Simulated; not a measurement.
# ScAs3W: a trial structure relaxed, part 3 of 3

Where does this trial cell of ScAs3W go when cell and atoms are let free?

DFT PBE, scalar-relativistic, plane waves, PAW.

**6. Variant: xc_grid 2, mp_grid.shift [0.5, 0.5, 0.5], accuracy low**

Contents of input.yaml:

```yaml
crystal:
  lattice:
    - [4.8855189997, 0.0, 0.0]
    - [0.0, 4.8855189997, 0.0]
    - [0.0, 0.0, 4.8855189997]
  atoms:
    - { symbol: Sc, position: [0.0, 0.0, 0.0] }
    - { symbol: As, position: [0.0, 0.5, 0.5] }
    - { symbol: As, position: [0.5, 0.0, 0.5] }
    - { symbol: As, position: [0.5, 0.5, 0.0] }
    - { symbol: W, position: [0.5, 0.5, 0.5] }
basis:
  ecutwfc: 420
  xc_grid: 2
kpoints:
  mp_grid: { grid: [8, 8, 8], shift: [0.5, 0.5, 0.5] }
hamiltonian:
  xc: pbe
scf:
  occupations: { method: gaussian, width: 0.1 }
output:
  forces: true
  eigenvalues: true
  stress: true
relax:
  adjacent_minimum: "off"
  f_tol: 0.01
  max_steps: 80
  cell: { stress_tol: 0.05 }
accuracy: low
```

The run is started by

```bash
dft run input.yaml --threads 1 --pin off --max-ram 2048MiB --backend cpu --events-out ev --progress --plain --runs-dir out
```

Standard output:

```text
Warning: RAYON_NUM_THREADS=1 ignored (pool sized by the plan → 1); use --threads N
The last accepted step is kept in <dir> (removed where the run ends without a failure and the disk answers)
Engine: dft, aarch64-unknown-linux-gnu
Pseudopotentials: kind: paw
Pseudopotential: Sc, paw, valence charge 11, recommended cutoff 420 eV (normal), Sc.paw
Pseudopotential: As, paw, valence charge 15, recommended cutoff 420 eV (normal), As.paw
Pseudopotential: W, paw, valence charge 14, recommended cutoff 420 eV (normal), W.paw
Functional definition: PBE
  parameter kappa = 0.804
  parameter beta = 0.06672455060314922
  exchange = pbe_x(kappa = kappa, mu = beta*pi^2/3)
  correlation = pbe_c(beta = beta)
Crystal: 5 atoms, lattice volume = 116.609 Å³
Basis set: ecut = 420 eV, 2301 PW (Γ), exchange–correlation on 72×72×72 points (8 copies of the dense FFT grid, shifted against one another)
Bands: 42, of which v1, the nominal top of the filled ones, is band 35 counted from 1 (34 counted from 0)
Symmetry: 48 space group operations
Space group: Pm-3m (ITA 221), of the structure as read, at distance tolerance 4.9e-5 Å
k-points: 20 of 512
Non-local potential: Sc, projectors of the file, l = 0: 3, l = 1: 2, l = 2: 3, l = 3: 1
Non-local potential: As, projectors of the file, l = 0: 2, l = 1: 2, l = 2: 3, l = 3: 1
Non-local potential: W, projectors of the file, l = 0: 3, l = 1: 2, l = 2: 2, l = 3: 1
PAW form: soft (Blöchl's): semilocal exchange-correlation on the pseudo side does not see the compensation charge
PAW one-centre angular grid: Sc, 590 points (default); XC on 64 Gauss nodes
PAW one-centre angular grid: As, 590 points (default); XC on 64 Gauss nodes
PAW one-centre angular grid: W, 590 points (default); XC on 64 Gauss nodes
Initial density: superposition of atomic densities (neutral atoms: chi_scale 0, normalization atom), corrected by the library's trained network
Initial wavefunctions: pseudopotential atomic-orbital guess
Functional: x = pbe(κ = 0.804, μ = 0.2195149727645171), c = pbe(β = 0.06672455060314922)
SCF iter   1: F=—  HF=-27087.450824 eV  |F-HF|=—  |Δ(HF+E_count)|=         —  Δρ=4.35e-3  dr2=2.60e-2  ethr=1.77e-3  ⟨swp⟩=5.8  Hψ=2867  notcnv=0
preconditioner: auto → Kerker (q_TF=auto, 2.506 Å⁻¹)  [metal: Δε(μ)=0.013 eV  Ē_g=6.010 eV  σ=0.100 eV  W_gap=0.07  n_scr=26 (ndim 8)  ℏωp=16.8 eV  f_vac=0.000  D(μ)=3.75/eV (n_scr^D=26)]
SCF iter   2: F=—  HF=-27087.449017 eV  |F-HF|=—  |Δ(HF+E_count)|=   1.81e-3  Δρ=2.81e-3  dr2=1.35e-2  ethr=3.72e-5  ⟨swp⟩=1.9  Hψ=1080  notcnv=0
SCF iter   3: F=—  HF=-27087.445981 eV  |F-HF|=—  |Δ(HF+E_count)|=   3.04e-3  Δρ=4.73e-4  dr2=3.33e-4  ethr=1.93e-5  ⟨swp⟩=2.0  Hψ=1062  notcnv=0
SCF iter   4: F=—  HF=-27087.445896 eV  |F-HF|=—  |Δ(HF+E_count)|=   8.51e-5  Δρ=2.82e-4  dr2=8.19e-5  ethr=4.75e-7  ⟨swp⟩=2.0  Hψ=1420  notcnv=0
SCF iter   5: F=—  HF=-27087.445898 eV  |F-HF|=—  |Δ(HF+E_count)|=   1.72e-6  Δρ=1.24e-4  dr2=2.72e-5  ethr=1.17e-7  ⟨swp⟩=2.0  Hψ=1120  notcnv=0
SCF iter   6: F=—  HF=-27087.445899 eV  |F-HF|=—  |Δ(HF+E_count)|=   1.71e-6  Δρ=2.49e-5  dr2=1.01e-6  ethr=3.89e-8  ⟨swp⟩=3.0  Hψ=1544  notcnv=0
SCF iter   7: F=-27087.445900 eV  HF=-27087.445900 eV  |F-HF|=8.09e-9  |Δ(HF+E_count)|=   5.43e-7  Δρ=7.45e-6  dr2=8.19e-8  ethr=1.43e-10  ⟨swp⟩=6.0  Hψ=3031  notcnv=0
SCF 1 converged in 7 iterations: F = -27087.445900 eV  dr2 = 8.19e-8
relax step   1: F+E_penalty+E_count = -27087.44590004 eV  Δ(F+E_penalty+E_count) = +0.000e0 eV  max|allowed force component| = 9.482e-29 eV/Å  Δτ_max = 0.0000 Å  P = +0.217 GPa  Ω = 116.609 Å³  (7 SCF iters, dr2 threshold 1.00e-7 eV, accepted)
Crystal: 5 atoms, lattice volume = 116.987 Å³
Initial density: handed on by an earlier stage of this run
Initial wavefunctions: those handed on with the density
iter 1 solved again at ethr=1.98e-7 eV; its pass at ethr=3.10e-3 eV (dr2=1.39e-4 eV) is discarded
SCF iter   1: F=—  HF=-27087.446018 eV  |F-HF|=—  |Δ(HF+E_count)|=         —  Δρ=2.14e-4  dr2=1.26e-4  ethr=1.98e-7  ⟨swp⟩=2.0  Hψ=3623  notcnv=0
preconditioner: auto → Kerker (q_TF=auto, 2.504 Å⁻¹)  [metal: Δε(μ)=0.068 eV  Ē_g=5.999 eV  σ=0.100 eV  W_gap=0.34  n_scr=26 (ndim 8)  ℏωp=16.8 eV  f_vac=0.000  D(μ)=3.69/eV (n_scr^D=26)]
SCF iter   2: F=—  HF=-27087.446004 eV  |F-HF|=—  |Δ(HF+E_count)|=   1.35e-5  Δρ=1.04e-4  dr2=2.93e-5  ethr=1.80e-7  ⟨swp⟩=1.6  Hψ=856  notcnv=0
SCF iter   3: F=—  HF=-27087.445991 eV  |F-HF|=—  |Δ(HF+E_count)|=   1.35e-5  Δρ=2.13e-5  dr2=7.69e-7  ethr=4.18e-8  ⟨swp⟩=2.0  Hψ=961  notcnv=0
iter 4 did not close the SCF: its close was put off for the readings that it lacked (scf_convergence_deferred on its scf_iter line)
SCF iter   4: F=-27087.445991 eV  HF=-27087.445991 eV  |F-HF|=1.39e-8  |Δ(HF+E_count)|=   7.78e-8  Δρ=5.88e-6  dr2=6.31e-8  ethr=1.10e-9  ⟨swp⟩=2.0  Hψ=1076  notcnv=0
iter 5 did not close the SCF: its close was put off for the readings that it lacked (scf_convergence_deferred on its scf_iter line)
SCF iter   5: F=-27087.445991 eV  HF=-27087.445991 eV  |F-HF|=1.58e-8  |Δ(HF+E_count)|=   4.94e-9  Δρ=2.35e-6  dr2=1.03e-8  ethr=9.02e-11  ⟨swp⟩=2.0  Hψ=1360  notcnv=0
SCF iter   6: F=-27087.445991 eV  HF=-27087.445991 eV  |F-HF|=3.49e-10  |Δ(HF+E_count)|=   6.01e-9  Δρ=1.11e-6  dr2=1.71e-9  ethr=1.47e-11  ⟨swp⟩=1.3  Hψ=2368  notcnv=0
SCF 2 converged in 6 iterations: F = -27087.445991 eV  dr2 = 1.71e-9
relax step   2: F+E_penalty+E_count = -27087.44599075 eV  Δ(F+E_penalty+E_count) = -9.071e-5 eV  max|allowed force component| = 1.402e-29 eV/Å  Δτ_max = 0.0000 Å  P = -0.086 GPa  Ω = 116.987 Å³  energy of the carried Pulay correction = -6.330e-5 eV  (6 SCF iters, dr2 threshold 1.18e-7 eV, accepted)
Crystal: 5 atoms, lattice volume = 116.880 Å³
iter 1 solved again at ethr=1.48e-8 eV; its pass at ethr=3.10e-3 eV (dr2=1.04e-5 eV) is discarded
SCF iter   1: F=—  HF=-27087.446047 eV  |F-HF|=—  |Δ(HF+E_count)|=         —  Δρ=5.89e-5  dr2=9.53e-6  ethr=1.48e-8  ⟨swp⟩=2.0  Hψ=3622  notcnv=0
preconditioner: auto → Kerker (q_TF=auto, 2.505 Å⁻¹)  [metal: Δε(μ)=0.065 eV  Ē_g=6.002 eV  σ=0.100 eV  W_gap=0.32  n_scr=26 (ndim 8)  ℏωp=16.8 eV  f_vac=0.000  D(μ)=3.70/eV (n_scr^D=26)]
SCF iter   2: F=—  HF=-27087.446038 eV  |F-HF|=—  |Δ(HF+E_count)|=   9.17e-6  Δρ=2.89e-5  dr2=2.25e-6  ethr=1.36e-8  ⟨swp⟩=1.6  Hψ=853  notcnv=0
SCF iter   3: F=—  HF=-27087.446038 eV  |F-HF|=—  |Δ(HF+E_count)|=   4.01e-7  Δρ=5.94e-6  dr2=5.98e-8  ethr=3.21e-9  ⟨swp⟩=2.0  Hψ=959  notcnv=0
iter 4 did not close the SCF: its close was put off for the readings that it lacked (scf_convergence_deferred on its scf_iter line)
SCF iter   4: F=-27087.446038 eV  HF=-27087.446038 eV  |F-HF|=2.22e-9  |Δ(HF+E_count)|=   5.29e-9  Δρ=1.67e-6  dr2=4.88e-9  ethr=8.54e-11  ⟨swp⟩=2.9  Hψ=1450  notcnv=0
iter 5 did not close the SCF: its close was put off for the readings that it lacked (scf_convergence_deferred on its scf_iter line)
SCF iter   5: F=-27087.446038 eV  HF=-27087.446038 eV  |F-HF|=1.42e-9  |Δ(HF+E_count)|=  3.89e-10  Δρ=9.32e-7  dr2=1.72e-9  ethr=6.97e-12  ⟨swp⟩=2.0  Hψ=1283  notcnv=0
SCF iter   6: F=-27087.446038 eV  HF=-27087.446038 eV  |F-HF|=3.64e-12  |Δ(HF+E_count)|=  3.86e-10  Δρ=3.39e-7  dr2=1.50e-10  ethr=2.46e-12  ⟨swp⟩=1.1  Hψ=2362  notcnv=0
SCF 3 converged in 6 iterations: F = -27087.446038 eV  dr2 = 1.50e-10
relax step   3: F+E_penalty+E_count = -27087.44603764 eV  Δ(F+E_penalty+E_count) = -4.689e-5 eV  max|allowed force component| = 9.151e-30 eV/Å  Δτ_max = 0.0000 Å  P = -0.000 GPa  Ω = 116.880 Å³  energy of the carried Pulay correction = -4.535e-5 eV  (6 SCF iters, dr2 threshold 1.84e-8 eV, accepted)
Initial wavefunctions: pseudopotential atomic-orbital guess (no wavefunctions were taken with the density)
iter 1 solved again at ethr=2.09e-7 eV; its pass at ethr=3.10e-3 eV (dr2=1.46e-4 eV) is discarded
SCF iter   1: F=—  HF=-27087.446076 eV  |F-HF|=—  |Δ(HF+E_count)|=         —  Δρ=2.30e-5  dr2=1.36e-8  ethr=2.09e-7  ⟨swp⟩=3.0  Hψ=4891  notcnv=0
eigensolver tolerance schedule: the retry pair's looser diagonalisation over-reported the residual by 10741.75 of it (diagonalisation noise at 2.62 of the residual, at the tolerance the schedule requests for it); recorded, not acted on — ethr = c·dr2/N_el stays at c = 1.0e-1
preconditioner: auto → Kerker (q_TF=auto, 2.505 Å⁻¹)  [metal: Δε(μ)=0.066 eV  Ē_g=6.002 eV  σ=0.100 eV  W_gap=0.32  n_scr=26 (ndim 8)  ℏωp=16.8 eV  f_vac=0.000  D(μ)=3.70/eV (n_scr^D=26)]
SCF iter   2: F=—  HF=-27087.446069 eV  |F-HF|=—  |Δ(HF+E_count)|=   6.84e-6  Δρ=1.17e-5  dr2=3.79e-9  ethr=1.94e-11  ⟨swp⟩=3.0  Hψ=1771  notcnv=0
SCF iter   3: F=—  HF=-27087.446071 eV  |F-HF|=—  |Δ(HF+E_count)|=   1.45e-6  Δρ=7.28e-7  dr2=1.62e-10  ethr=5.41e-12  ⟨swp⟩=2.1  Hψ=1065  notcnv=0
iter 4 did not close the SCF: its close was put off for the readings that it lacked (scf_convergence_deferred on its scf_iter line)
SCF iter   4: F=-27087.446071 eV  HF=-27087.446071 eV  |F-HF|=0.00e0  |Δ(HF+E_count)|=   4.60e-9  Δρ=1.50e-7  dr2=2.60e-11  ethr=1.00e-12  ⟨swp⟩=2.1  Hψ=1367  notcnv=0
iter 5 did not close the SCF: its close was put off for the readings that it lacked (scf_convergence_deferred on its scf_iter line)
SCF iter   5: F=-27087.446071 eV  HF=-27087.446071 eV  |F-HF|=3.64e-12  |Δ(HF+E_count)|=  1.09e-11  Δρ=4.61e-8  dr2=3.32e-12  ethr=1.00e-12  ⟨swp⟩=1.0  Hψ=840  notcnv=0
iter 6 did not close the SCF: its close was put off for the readings that it lacked (scf_convergence_deferred on its scf_iter line)
SCF iter   6: F=-27087.446071 eV  HF=-27087.446071 eV  |F-HF|=7.28e-12  |Δ(HF+E_count)|=  3.64e-12  Δρ=2.58e-8  dr2=1.40e-12  ethr=1.00e-12  ⟨swp⟩=1.0  Hψ=840  notcnv=0
iter 7 did not close the SCF: its close was put off for the readings that it lacked (scf_convergence_deferred on its scf_iter line)
SCF iter   7: F=-27087.446071 eV  HF=-27087.446071 eV  |F-HF|=1.09e-11  |Δ(HF+E_count)|=  3.64e-12  Δρ=7.49e-9  dr2=4.39e-14  ethr=1.00e-12  ⟨swp⟩=1.0  Hψ=840  notcnv=0
SCF iter   8: F=-27087.446071 eV  HF=-27087.446071 eV  |F-HF|=0.00e0  |Δ(HF+E_count)|=  3.64e-12  Δρ=1.33e-9  dr2=1.48e-15  ethr=1.00e-12  ⟨swp⟩=1.0  Hψ=1760  notcnv=0
SCF 4 converged in 8 iterations: F = -27087.446071 eV  dr2 = 1.48e-15
relax step   4: F+E_penalty+E_count = -27087.44607057 eV  Δ(F+E_penalty+E_count) = -3.292e-5 eV  max|allowed force component| = 2.209e-29 eV/Å  Δτ_max = 0.0000 Å  P = -0.000 GPa  Ω = 116.880 Å³  stress off target by 1.77e-4 GPa  SCF on the basis re-selected at this cell (its energy is not comparable with the rows above)  (8 SCF iters)
basis re-selected at this cell: Δ(F+E_penalty+E_count) = -3.292e-5 eV, ΔP = +0.000 GPa vs the last step (what re-selecting the basis moved, of the pressure what is left beyond the Pulay correction that the steps carried, after the strain that the cell walked since its last selection, with what the two solves' SCF thresholds leave and, on support functions, any second-order correction that the steps lacked; it is no measure of the basis error at this ecutwfc). This SCF's stress stands 1.77e-4 GPa from its target on what of the cell is left free (relax.cell.stress_tol is 5.00e-2 GPa) and its largest allowed force component is 2.21e-29 eV/Å (relax.f_tol is 1.00e-2 eV/Å): within both
SCF converged after 8 iterations
Free energy (F): -27087.446071 eV
Harris-Foulkes:  -27087.446071 eV  (|F-HF|=0.00e0)
Internal energy: -27087.427576 eV  (E = F + TS)
E sigma→0 (E₀):  -27087.436823 eV
Entropy (-TS):   -0.018494 eV (-3.699 meV/atom)
Fermi energy:    10.853858 eV
--- Per-component energies (eV) ---
  E_band       = -1097.709618
  E_kinetic    = 1017.886607
  E_local      = -7667.364048  (includes V_loc(G=0)·N_el)
  E_nonlocal   = -1927.202442
  E_hartree    = 3813.067705
  E_xc         = -607.284217
  E_vxc        = -603.407737  (∫ρ·V_xc dr)
  E_paw        = -15022.872260  (= ΣΔE_a)
  E_vpaw       = 456.242606  (= ΣTr[D̂ρ^β])
  E_aug_tail   = -0.000015  (compensation charges beyond the density's cutoff)
  E_ewald      = -6693.658905
  E_smearing   = -0.018494  (= −TS)
  E_closure    = -0.000000  (closes the sum)
  Σ components = -27087.446071   (vs F -27087.446071, Δ=0.00e0)
--- Forces (eV/Å), atoms counted from 1 ---
  atom   1  Sc     0.00000000    -0.00000000    -0.00000000
  atom   2  As     0.00000000     0.00000000    -0.00000000
  atom   3  As    -0.00000000     0.00000000    -0.00000000
  atom   4  As     0.00000000    -0.00000000    -0.00000000
  atom   5  W     -0.00000000    -0.00000000    -0.00000000
  max |Σ_I F_I| component: 2.63e-29 eV/Å
--- Stress (GPa, compression-positive) ---
       -0.000177      -0.000000       0.000000
       -0.000000      -0.000177      -0.000000
        0.000000      -0.000000      -0.000177
  P = ⅓ Tr σ = -0.0002 GPa (-0.002 kbar)
--- Band table (eV; the first three rows and the last of 20) ---
  k-point 0: bands = ["-63.7777", "-40.3744", "-28.1056", "-28.1056", "-28.1056", "-24.9040", "-24.9038", "-24.9038", "-24.9029", "-24.9029", "-24.8975", "-24.8457", "-24.8454", "-24.8454", "-24.8387", "-24.8387", "-24.8387", "-24.8262", "-24.8261", "-24.8261", "-18.9577", "-18.9577", "-18.9577", "-2.0483", "0.1590", "0.1590", "6.6481", "6.8225", "6.8225", "8.8126", "8.8126", "9.0781", "10.2551", "10.2551", "10.3432", "10.9503", "10.9877", "10.9877", "11.2207", "11.2600", "11.2600", "11.6441"]
  k-point 1: bands = ["-63.7777", "-40.3743", "-28.1160", "-28.1060", "-28.1060", "-24.9041", "-24.9039", "-24.9037", "-24.9029", "-24.9026", "-24.8978", "-24.8456", "-24.8455", "-24.8387", "-24.8375", "-24.8374", "-24.8325", "-24.8268", "-24.8266", "-24.8261", "-18.9582", "-18.9576", "-18.9576", "-1.8998", "0.1325", "0.1773", "6.2815", "6.8414", "6.8607", "8.2880", "8.3053", "9.0636", "9.6558", "9.7813", "10.6200", "10.6737", "11.0287", "11.3889", "11.3909", "11.5443", "11.6040", "11.7898"]
  k-point 2: bands = ["-63.7776", "-40.3743", "-28.1306", "-28.1065", "-28.1065", "-24.9042", "-24.9039", "-24.9037", "-24.9029", "-24.9019", "-24.8985", "-24.8457", "-24.8455", "-24.8387", "-24.8353", "-24.8353", "-24.8280", "-24.8280", "-24.8261", "-24.8142", "-18.9589", "-18.9575", "-18.9575", "-1.6557", "0.0620", "0.2036", "5.8704", "6.9045", "6.9444", "7.7081", "7.7826", "8.7950", "9.1298", "9.1562", "10.5979", "10.7115", "11.2294", "11.3887", "12.0028", "12.0714", "12.0883", "12.2784"]
  k-point 19: bands = ["-63.7774", "-40.3742", "-28.1431", "-28.1431", "-28.1431", "-24.9059", "-24.9029", "-24.9029", "-24.9013", "-24.9013", "-24.9011", "-24.8329", "-24.8326", "-24.8326", "-24.8309", "-24.8309", "-24.8306", "-24.7983", "-24.7983", "-24.7983", "-18.9591", "-18.9591", "-18.9591", "0.0659", "0.2213", "0.2213", "4.1013", "5.6394", "5.6736", "5.6736", "6.3006", "6.3006", "10.8955", "11.3561", "11.3561", "11.5556", "11.5556", "11.6023", "12.0206", "12.0570", "12.0570", "12.3094"]
--- Relaxed structure (3 steps of the walk, 3 accepted, 1 SCFs on fresh bases) ---
  F+E_penalty+E_count = -27087.44607057 eV   max|allowed force component| = 2.209e-29 eV/Å   (the final SCF, on the basis selected at the relaxed cell)
  cell:  # Å, volume = 116.8799 Å³
    - [4.889299271360231, 1.2839532962581572e-34, -1.2839532962581572e-34]
    - [1.925929944387236e-34, 4.889299271360231, -2.9089566868348876e-34]
    - [-1.2839532962581572e-34, -2.949080227342955e-34, 4.889299271360231]
  atoms:
    - { symbol: Sc, position: [-1.560422280124521e-36, 1.5751795631403845e-37, 3.1311104961248477e-37] }
    - { symbol: As, position: [2.5459521407392286e-36, 0.5, 0.5] }
    - { symbol: As, position: [0.5, -5.594935148602581e-37, 0.5] }
    - { symbol: As, position: [0.5, 0.5, -1.4885607275224008e-37] }
    - { symbol: W, position: [0.5, 0.5, 0.5] }
```

It took 22 s on 1 thread of Arm Neoverse V2, shared host; peak memory 0.43 GiB.

| run | ending | energy change | pressure (GPa) | gap (eV) | force (eV/Å) | cycles | time |
| --- | --- | --- | --- | --- | --- | --- | --- |
| step 5 | converged | 0 | 0.0 | 0.00 | 0.00 | - | 40 s |
| variant | converged | +3.2 meV/atom | 0.0 | 0.00 | 0.00 | - | 22 s |

Changing the k-point mesh and accuracy level moves the energy by +3.2 meV/atom, and the final volume goes from 117.03 to 116.88 Å³. 

**7. Summary of results**

The summary covers parts 1 to 3. Changes of volume or cell count from the first structure of part 1.

| quantity | value |
| --- | --- |
| symmetry at the end (tolerance 0.05 Å) | space group Pm-3m (No. 221) |
| conventional cell | a = 4.891 Å, b = 4.891 Å, c = 4.891 Å, α = 90.00°, β = 90.00°, γ = 90.00° |
| volume | 23.41 Å³/atom |
| energy over the elements | +0.32 eV/atom |
| gap on the mesh | none (metal) |

What this shows: The space group Pm-3m (No. 221) is kept, and the volume per atom grows by 19.5 % from the first guess. The formation energy is positive, so the separate elements lie lower. No finished test with a distortion of lower symmetry is shown, so the end may be a saddle point. Spin-orbit coupling is left out for W. Other magnetic orders were not searched.
